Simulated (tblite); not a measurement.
# C4H11NSi: the cost of one run

Computed with tblite 0.8.0 and PySCF 2.14.0, with density-fitted response routines of our own, on a single molecule, in the gas phase or a continuum. Atoms count from 0, in the outputs and in this text.

## 1. The molecule as given

17 atoms, charge 0, multiplicity 1; geometry from: force field or distance geometry start.

Bonds of the start (Å): C0–C1 1.51, C1–C2 1.53, C1–Si3 1.84, Si3–C4 1.82, C4–N5 1.27, C0–H6 1.14, C0–H7 1.09, C0–H8 1.10, C1–H9 1.10, C2–H10 1.12, C2–H11 1.13, C2–H12 1.10, Si3–H13 1.50, Si3–H14 1.47, C4–H15 1.08, N5–H16 1.03.

## 2. Geometry optimisation with GFN2-xTB

The job: settings as JSON, then the geometry in Å.

```
{"job": {"kind": "relax", "xc": "GFN2-xTB", "basis": "xTB"}, "charge": 0, "multiplicity": 1}
C     -0.636600     1.266000     0.527100
C     -0.758100     0.120000    -0.446100
C     -1.754000    -0.852600     0.197600
Si     0.795000    -0.844900    -0.690800
C      2.346900     0.065200    -0.435700
N      2.613300     0.794700     0.573500
H     -1.644700     1.787300     0.555400
H     -0.476600     0.901000     1.541600
H      0.083400     2.040700     0.207500
H     -1.182700     0.474200    -1.397100
H     -2.516100    -1.210800    -0.534200
H     -2.344700    -0.310800     0.993300
H     -1.224900    -1.698600     0.666900
H      0.845000    -2.079200     0.157700
H      0.795700    -1.348300    -2.070600
H      3.106100     0.001600    -1.202800
H      1.946100     0.906400     1.346800
```

Command:

```sh
$ OMP_NUM_THREADS=1 python probes_run.py task.json out
```

One launch serves the whole session: the jobs run in the order shown.

**Question.** How long does this first job take on 1 thread of Intel Xeon at 2.70GHz, shared host, and how much memory does it need?

About 1.6 s, with a peak of 0.18 GiB.
